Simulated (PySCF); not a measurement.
**IF with other numerical set-ups**

Which parts of the numerical set-up matter for IF? Each run edits the base script.

The runs use PySCF 2.14.0; each script names its method and basis.

2 further runs of the same task are left out: 1 for a known fault of the program, 1 that didn't finish.

## (1) Where the work starts

IF: 2 atoms, charge 0, spin multiplicity 1.

Bond lengths: I1–F2 1.925 Å.

## (2) The run that the others are compared with

input.py

```python
from pyscf import gto, scf
from pyscf.geomopt.geometric_solver import optimize

mol = gto.M(
    atom='I 0 0 0; F 0 0 1.925',
    basis='def2-svpd',
    ecp={'I': 'def2-svpd'},
    charge=0,
    spin=0,
    verbose=4,
)
mf = scf.RHF(mol)
mf.kernel()
mol_eq = optimize(mf, maxsteps=30)
print('optimised geometry (angstrom)')
print(mol_eq.tostring('raw'))
print('orbital energies (hartree):', mf.mo_energy[..., max(0, mol.nelec[1]-3):mol.nelec[0]+3].round(4))
```

On the command line:

```bash
> OMP_NUM_THREADS=1 python input.py
```

Its log is not repeated here.

It gives: at the starting geometry E(SCF) = -395.966882 Eh, 10 cycles, optimised bond 1.915 Å in 4 steps; the optimisation lowers the energy by 0.002 eV.

## (3) Cartesian functions on

Edit 1 changes Cartesian functions: off → on.

Changes to input.py since step 2:

```diff
@@ -9,2 +9,3 @@
     spin=0,
+    cart=True,
     verbose=4,
```

On the command line:

```bash
> OMP_NUM_THREADS=1 python input.py
```

Output:

```text
PySCF version 2.14.0

[INPUT] verbose = 4
[INPUT] num. atoms = 2
[INPUT] num. electrons = 34
[INPUT] charge = 0
[INPUT] spin (= nelec alpha-beta = 2S) = 0
[INPUT] symmetry False subgroup None
[INPUT] Mole.unit = angstrom
[INPUT] Cartesian GTO integrals (6d 10f)
[INPUT] Symbol           X                Y                Z      unit          X                Y                Z       unit  Magmom
[INPUT]  1 I      0.000000000000   0.000000000000   0.000000000000 AA    0.000000000000   0.000000000000   0.000000000000 Bohr   0.0
[INPUT]  2 F      0.000000000000   0.000000000000   1.925000000000 AA    0.000000000000   0.000000000000   3.637722789788 Bohr   0.0

nuclear repulsion = 61.8518817958442
number of shells = 22
number of NR pGTOs = 112
number of NR cGTOs = 63
basis = def2-svpd
ecp = {'I': 'def2-svpd'}

******** <class 'pyscf.scf.hf.RHF'> ********
method = RHF
initial guess = minao
damping factor = 0
level_shift factor = 0
DIIS = <class 'pyscf.scf.diis.CDIIS'>
diis_start_cycle = 1
diis_space = 8
diis_damp = 0
SCF conv_tol = 1e-09
SCF conv_tol_grad = None
SCF max_cycles = 50
direct_scf = True
direct_scf_tol = 1e-13
Set gradient conv threshold to 3.16228e-05
Initial guess from minao.
init E= -362.121928271964
  HOMO = -1.06666720673396  LUMO = -0.905180608998528  gap/eV = 4.39427
cycle= 1 E= -395.091255396921  delta_E=  -33  |g|= 2.36  |ddm|= 17.1
  HOMO = -0.16168348601562  LUMO = 0.0459490857753599  gap/eV = 5.64997
cycle= 2 E= -395.797731836475  delta_E= -0.706  |g|= 1.09  |ddm|= 3.95
  HOMO = -0.383594165711359  LUMO = -0.00053698553423942  gap/eV = 10.42352
cycle= 3 E= -395.957017235541  delta_E= -0.159  |g|= 0.223  |ddm|= 0.877
  HOMO = -0.404013202433242  LUMO = -0.0160147489287503  gap/eV = 10.55798
cycle= 4 E= -395.966372180286  delta_E= -0.00935  |g|= 0.0844  |ddm|= 0.19
  HOMO = -0.405427701006923  LUMO = -0.0101996671297648  gap/eV = 10.75470
cycle= 5 E= -395.967905031018  delta_E= -0.00153  |g|= 0.0196  |ddm|= 0.0604
  HOMO = -0.406599346155355  LUMO = -0.0099606992033614  gap/eV = 10.79309
cycle= 6 E= -395.968253861504  delta_E= -0.000349  |g|= 0.00459  |ddm|= 0.0518
  HOMO = -0.406931294612178  LUMO = -0.0104622859094547  gap/eV = 10.78847
cycle= 7 E= -395.968269366137  delta_E= -1.55e-05  |g|= 0.000552  |ddm|= 0.012
  HOMO = -0.407010700735941  LUMO = -0.010511160033694  gap/eV = 10.78930
cycle= 8 E= -395.968269518565  delta_E= -1.52e-07  |g|= 0.0001  |ddm|= 0.00141
  HOMO = -0.407016155722364  LUMO = -0.0105224737931877  gap/eV = 10.78914
cycle= 9 E= -395.968269521844  delta_E= -3.28e-09  |g|= 7.96e-06  |ddm|= 0.000231
  HOMO = -0.407015977666191  LUMO = -0.0105235989062962  gap/eV = 10.78911
cycle= 10 E= -395.968269521866  delta_E= -2.21e-11  |g|= 1.54e-06  |ddm|= 1.46e-05
  HOMO = -0.407016126177786  LUMO = -0.0105235791197735  gap/eV = 10.78911
Extra cycle  E= -395.968269521867  delta_E= -9.09e-13  |g|= 8.27e-07  |ddm|= 2.97e-06
converged SCF energy = -395.968269521867
Create scanner for <class 'pyscf.grad.rhf.Gradients'>
Create scanner for <class 'pyscf.scf.hf.RHF'>
input.py

Current date and time:

#|     Arguments passed to driver run_optimizer():      |#
logIni                    <dir>
maxiter                   30
----------------------------------------------------------
Custom engine selected.
Bonds will be generated from interatomic distances less than 1.20 times sum of covalent radii
6 internal coordinates being used (instead of 6 Cartesians)
Internal coordinate system (atoms numbered from 1):
Distance 1-2
Translation-X 1-2
Translation-Y 1-2
Translation-Z 1-2
Rotation-A 1-2
Rotation-B 1-2
Rotation-C 1-2
> ===== Optimization Info: ====
> Job type: Energy minimization
> Maximum number of optimization cycles: 30
> Initial / maximum trust radius (Angstrom): 0.100 / 0.300
> Convergence Criteria:
> Will converge when all 5 criteria are reached:
>  |Delta-E| < 1.00e-06
>  RMS-Grad  < 3.00e-04
>  Max-Grad  < 4.50e-04
>  RMS-Disp  < 1.20e-03
>  Max-Disp  < 1.80e-03
> === End Optimization Info ===

Geometry optimization cycle 1
Cartesian coordinates (Angstrom)
 Atom        New coordinates             dX        dY        dZ
   I   0.000000   0.000000   0.000000    0.000000  0.000000  0.000000
   F   0.000000   0.000000   1.925000    0.000000  0.000000  0.000000

WARN: Mole.unit (angstrom) is changed to Bohr

New geometry
   1 I      0.000000000000   0.000000000000   0.000000000000 AA    0.000000000000   0.000000000000   0.000000000000 Bohr
   2 F      0.000000000000   0.000000000000   1.925000000000 AA    0.000000000000   0.000000000000   3.637722789788 Bohr

******** <class 'pyscf.scf.hf.RHF_Scanner'> ********
method = RHF_Scanner
initial guess = minao
damping factor = 0
level_shift factor = 0
DIIS = <class 'pyscf.scf.diis.CDIIS'>
diis_start_cycle = 1
diis_space = 8
diis_damp = 0
SCF conv_tol = 1e-09
SCF conv_tol_grad = None
SCF max_cycles = 50
direct_scf = True
direct_scf_tol = 1e-13
Set gradient conv threshold to 3.16228e-05
init E= -395.968269521867
  HOMO = -0.407016085137349  LUMO = -0.0105235789990097  gap/eV = 10.78911
cycle= 1 E= -395.968269521868  delta_E= -1.71e-12  |g|= 6.37e-07  |ddm|= 1.29e-06
  HOMO = -0.407016111557161  LUMO = -0.0105235591379973  gap/eV = 10.78911
Extra cycle  E= -395.968269521867  delta_E= 1.14e-12  |g|= 4.68e-07  |ddm|= 6.22e-07
converged SCF energy = -395.968269521867

******** <class 'pyscf.grad.rhf.Gradients_Scanner'> for <class 'pyscf.scf.hf.RHF_Scanner'> ********
unit = Eh/Bohr
--------------- RHF_Scanner gradients ---------------
         x                y                z
0 I    -0.0000000000     0.0000000000    -0.0059833610
1 F     0.0000000000    -0.0000000000     0.0059833610
----------------------------------------------
cycle 1: E = -395.968269522  dE = -395.968  norm(grad) = 0.00846175
Step    0 : Gradient = 5.983e-03/5.983e-03 (rms/max) Energy = -395.9682695219
Hessian Eigenvalues: 5.00000e-02 5.00000e-02 5.00000e-02 ... 5.00000e-02 5.00000e-02 1.83093e-01

Geometry optimization cycle 2
Cartesian coordinates (Angstrom)
 Atom        New coordinates             dX        dY        dZ
   I   0.000000  -0.000000   0.008647    0.000000 -0.000000  0.008647
   F  -0.000000   0.000000   1.916353   -0.000000  0.000000 -0.008647
New geometry
   1 I      0.000000000000  -0.000000000000   0.008646563598 AA    0.000000000000  -0.000000000000   0.016339637119 Bohr
   2 F     -0.000000000000   0.000000000000   1.916353436401 AA   -0.000000000000   0.000000000000   3.621383152668 Bohr

******** <class 'pyscf.scf.hf.RHF_Scanner'> ********
method = RHF_Scanner
initial guess = minao
damping factor = 0
level_shift factor = 0
DIIS = <class 'pyscf.scf.diis.CDIIS'>
diis_start_cycle = 1
diis_space = 8
diis_damp = 0
SCF conv_tol = 1e-09
SCF conv_tol_grad = None
SCF max_cycles = 50
direct_scf = True
direct_scf_tol = 1e-13
Set gradient conv threshold to 3.16228e-05
init E= -395.971096121423
  HOMO = -0.40589295378866  LUMO = -0.00820055194808944  gap/eV = 10.82176
cycle= 1 E= -395.968306775376  delta_E= 0.00279  |g|= 0.00525  |ddm|= 0.0293
  HOMO = -0.405465087791413  LUMO = -0.007161355603575  gap/eV = 10.83840
cycle= 2 E= -395.96831173949  delta_E= -4.96e-06  |g|= 0.00183  |ddm|= 0.00816
  HOMO = -0.405523655597581  LUMO = -0.00730461770335111  gap/eV = 10.83609
cycle= 3 E= -395.968312397473  delta_E= -6.58e-07  |g|= 0.000756  |ddm|= 0.00161
  HOMO = -0.405574513583068  LUMO = -0.00731961523951341  gap/eV = 10.83707
cycle= 4 E= -395.96831252412  delta_E= -1.27e-07  |g|= 0.000199  |ddm|= 0.000688
  HOMO = -0.405587434994078  LUMO = -0.00732587959968356  gap/eV = 10.83725
cycle= 5 E= -395.968312552512  delta_E= -2.84e-08  |g|= 5.71e-05  |ddm|= 0.000435
  HOMO = -0.405585152639055  LUMO = -0.0073249464782883  gap/eV = 10.83721
cycle= 6 E= -395.968312555392  delta_E= -2.88e-09  |g|= 1.29e-05  |ddm|= 0.000139
  HOMO = -0.405588213640815  LUMO = -0.00732712331558361  gap/eV = 10.83724
cycle= 7 E= -395.968312555513  delta_E= -1.21e-10  |g|= 3.14e-06  |ddm|= 3.64e-05
  HOMO = -0.405587766863287  LUMO = -0.00732683501410136  gap/eV = 10.83723
Extra cycle  E= -395.968312555517  delta_E= -3.87e-12  |g|= 1.14e-06  |ddm|= 6.17e-06
converged SCF energy = -395.968312555517

******** <class 'pyscf.grad.rhf.Gradients_Scanner'> for <class 'pyscf.scf.hf.RHF_Scanner'> ********
unit = Eh/Bohr
--------------- RHF_Scanner gradients ---------------
         x                y                z
0 I     0.0000000000     0.0000000000     0.0034814779
1 F    -0.0000000000    -0.0000000000    -0.0034814779
----------------------------------------------
cycle 2: E = -395.968312556  dE = -4.30336e-05  norm(grad) = 0.00492355
Step    1 : Displace = 8.647e-03/8.647e-03 (rms/max) Trust = 1.000e-01 (=) Grad = 3.481e-03/3.481e-03 (rms/max) E (change) = -395.9683125555 (-4.303e-05) Quality = 0.440
Hessian Eigenvalues: 5.00000e-02 5.00000e-02 5.00000e-02 ... 5.00000e-02 5.00000e-02 2.89628e-01

Geometry optimization cycle 3
Cartesian coordinates (Angstrom)
 Atom        New coordinates             dX        dY        dZ
   I   0.000000  -0.000000   0.005466   -0.000000 -0.000000 -0.003180
   F  -0.000000   0.000000   1.919534    0.000000  0.000000  0.003180
New geometry
   1 I      0.000000000000  -0.000000000000   0.005466074171 AA    0.000000000000  -0.000000000000   0.010329383160 Bohr
   2 F     -0.000000000000   0.000000000000   1.919533925828 AA   -0.000000000000   0.000000000000   3.627393406627 Bohr

******** <class 'pyscf.scf.hf.RHF_Scanner'> ********
method = RHF_Scanner
initial guess = minao
damping factor = 0
level_shift factor = 0
DIIS = <class 'pyscf.scf.diis.CDIIS'>
diis_start_cycle = 1
diis_space = 8
diis_damp = 0
SCF conv_tol = 1e-09
SCF conv_tol_grad = None
SCF max_cycles = 50
direct_scf = True
direct_scf_tol = 1e-13
Set gradient conv threshold to 3.16228e-05
init E= -395.967454972101
  HOMO = -0.405977511820689  LUMO = -0.0081509356812326  gap/eV = 10.82541
cycle= 1 E= -395.968332020903  delta_E= -0.000877  |g|= 0.00196  |ddm|= 0.0109
  HOMO = -0.406165874976808  LUMO = -0.00856408316977664  gap/eV = 10.81930
cycle= 2 E= -395.968332698578  delta_E= -6.78e-07  |g|= 0.000703  |ddm|= 0.00302
  HOMO = -0.406140632349639  LUMO = -0.00850690309065172  gap/eV = 10.82016
cycle= 3 E= -395.96833279373  delta_E= -9.52e-08  |g|= 0.000286  |ddm|= 0.000607
  HOMO = -0.406120583012941  LUMO = -0.0085004579179575  gap/eV = 10.81979
cycle= 4 E= -395.968332811765  delta_E= -1.8e-08  |g|= 7.38e-05  |ddm|= 0.000258
  HOMO = -0.406115903023375  LUMO = -0.00849824347580252  gap/eV = 10.81973
cycle= 5 E= -395.96833281572  delta_E= -3.96e-09  |g|= 2.13e-05  |ddm|= 0.000162
  HOMO = -0.406116681226664  LUMO = -0.00849858481699428  gap/eV = 10.81974
cycle= 6 E= -395.968332816127  delta_E= -4.07e-10  |g|= 4.73e-06  |ddm|= 5.24e-05
  HOMO = -0.406115678211067  LUMO = -0.00849790218881452  gap/eV = 10.81973
Extra cycle  E= -395.96833281614  delta_E= -1.28e-11  |g|= 2.15e-06  |ddm|= 9.55e-06
converged SCF energy = -395.96833281614

******** <class 'pyscf.grad.rhf.Gradients_Scanner'> for <class 'pyscf.scf.hf.RHF_Scanner'> ********
unit = Eh/Bohr
--------------- RHF_Scanner gradients ---------------
         x                y                z
0 I     0.0000000000     0.0000000000    -0.0000923338
1 F    -0.0000000000    -0.0000000000     0.0000923338
----------------------------------------------
cycle 3: E = -395.968332816  dE = -2.02606e-05  norm(grad) = 0.00013058
Step    2 : Displace = 3.180e-03/3.180e-03 (rms/max) Trust = 1.000e-01 (=) Grad = 9.233e-05/9.233e-05 (rms/max) E (change) = -395.9683328161 (-2.026e-05) Quality = 0.968
Hessian Eigenvalues: 5.00000e-02 5.00000e-02 5.00000e-02 ... 5.00000e-02 5.00000e-02 2.97310e-01

Geometry optimization cycle 4
Cartesian coordinates (Angstrom)
 Atom        New coordinates             dX        dY        dZ
   I  -0.000000  -0.000000   0.005548   -0.000000 -0.000000  0.000082
   F   0.000000   0.000000   1.919452    0.000000  0.000000 -0.000082
New geometry
   1 I     -0.000000000000  -0.000000000000   0.005548246030 AA   -0.000000000000  -0.000000000000   0.010484665469 Bohr
   2 F      0.000000000000   0.000000000000   1.919451753970 AA    0.000000000000   0.000000000000   3.627238124320 Bohr

******** <class 'pyscf.scf.hf.RHF_Scanner'> ********
method = RHF_Scanner
initial guess = minao
damping factor = 0
level_shift factor = 0
DIIS = <class 'pyscf.scf.diis.CDIIS'>
diis_start_cycle = 1
diis_space = 8
diis_damp = 0
SCF conv_tol = 1e-09
SCF conv_tol_grad = None
SCF max_cycles = 50
direct_scf = True
direct_scf_tol = 1e-13
Set gradient conv threshold to 3.16228e-05
init E= -395.968356603092
  HOMO = -0.406105482228144  LUMO = -0.00847626989688877  gap/eV = 10.82004
cycle= 1 E= -395.968332830156  delta_E= 2.38e-05  |g|= 4.96e-05  |ddm|= 0.00028
  HOMO = -0.40610083208017  LUMO = -0.00846588174097462  gap/eV = 10.82020
cycle= 2 E= -395.968332830597  delta_E= -4.41e-10  |g|= 1.74e-05  |ddm|= 7.72e-05
  HOMO = -0.406101627645961  LUMO = -0.00846770015943221  gap/eV = 10.82017
Extra cycle  E= -395.968332830643  delta_E= -4.62e-11  |g|= 1.23e-05  |ddm|= 1.94e-05
converged SCF energy = -395.968332830643

******** <class 'pyscf.grad.rhf.Gradients_Scanner'> for <class 'pyscf.scf.hf.RHF_Scanner'> ********
unit = Eh/Bohr
--------------- RHF_Scanner gradients ---------------
         x                y                z
0 I    -0.0000000000     0.0000000000    -0.0000014217
1 F     0.0000000000    -0.0000000000     0.0000014217
----------------------------------------------
cycle 4: E = -395.968332831  dE = -1.45031e-08  norm(grad) = 2.01058e-06
Step    3 : Displace = 8.217e-05/8.217e-05 (rms/max) Trust = 1.414e-01 (+) Grad = 1.422e-06/1.422e-06 (rms/max) E (change) = -395.9683328306 (-1.450e-08) Quality = 1.012
Hessian Eigenvalues: 5.00000e-02 5.00000e-02 5.00000e-02 ... 5.00000e-02 5.00000e-02 2.97310e-01
Converged! =D

    #| If this code has benefited your research, please support us by citing: |#
    #| Wang, L.-P.; Song, C.C. (2016) "Geometry optimization made simple with |#
    #| translation and rotation coordinates", J. Chem, Phys. 144, 214108.     |#
    #|                                     |#
optimised geometry (angstrom)
I          -0.00000000       -0.00000000        0.00554825
F           0.00000000        0.00000000        1.91945175
orbital energies (hartree): [-0.6333 -0.407  -0.407  -0.0105  0.0531  0.0844]
```

It took 6.7 s on 1 thread of Arm Neoverse V2, shared host; peak memory 0.16 GiB.

This run: at the starting geometry E(SCF) = -395.968270 Eh (-0.0378 eV from the base), 10 cycles, optimised bond 1.914 Å in 4 steps; the optimisation lowers the energy by 0.002 eV.

The steps of the relaxation:

```csv
step,energy from step 1 (hartree)
1,0.000000
2,-0.000043
3,-0.000063
4,-0.000063
```

The bond:

```csv
bond,before (Å),after (Å),change (Å)
I1–F2,1.925,1.914,-0.011
```

(Continued in part 2 of 3.)
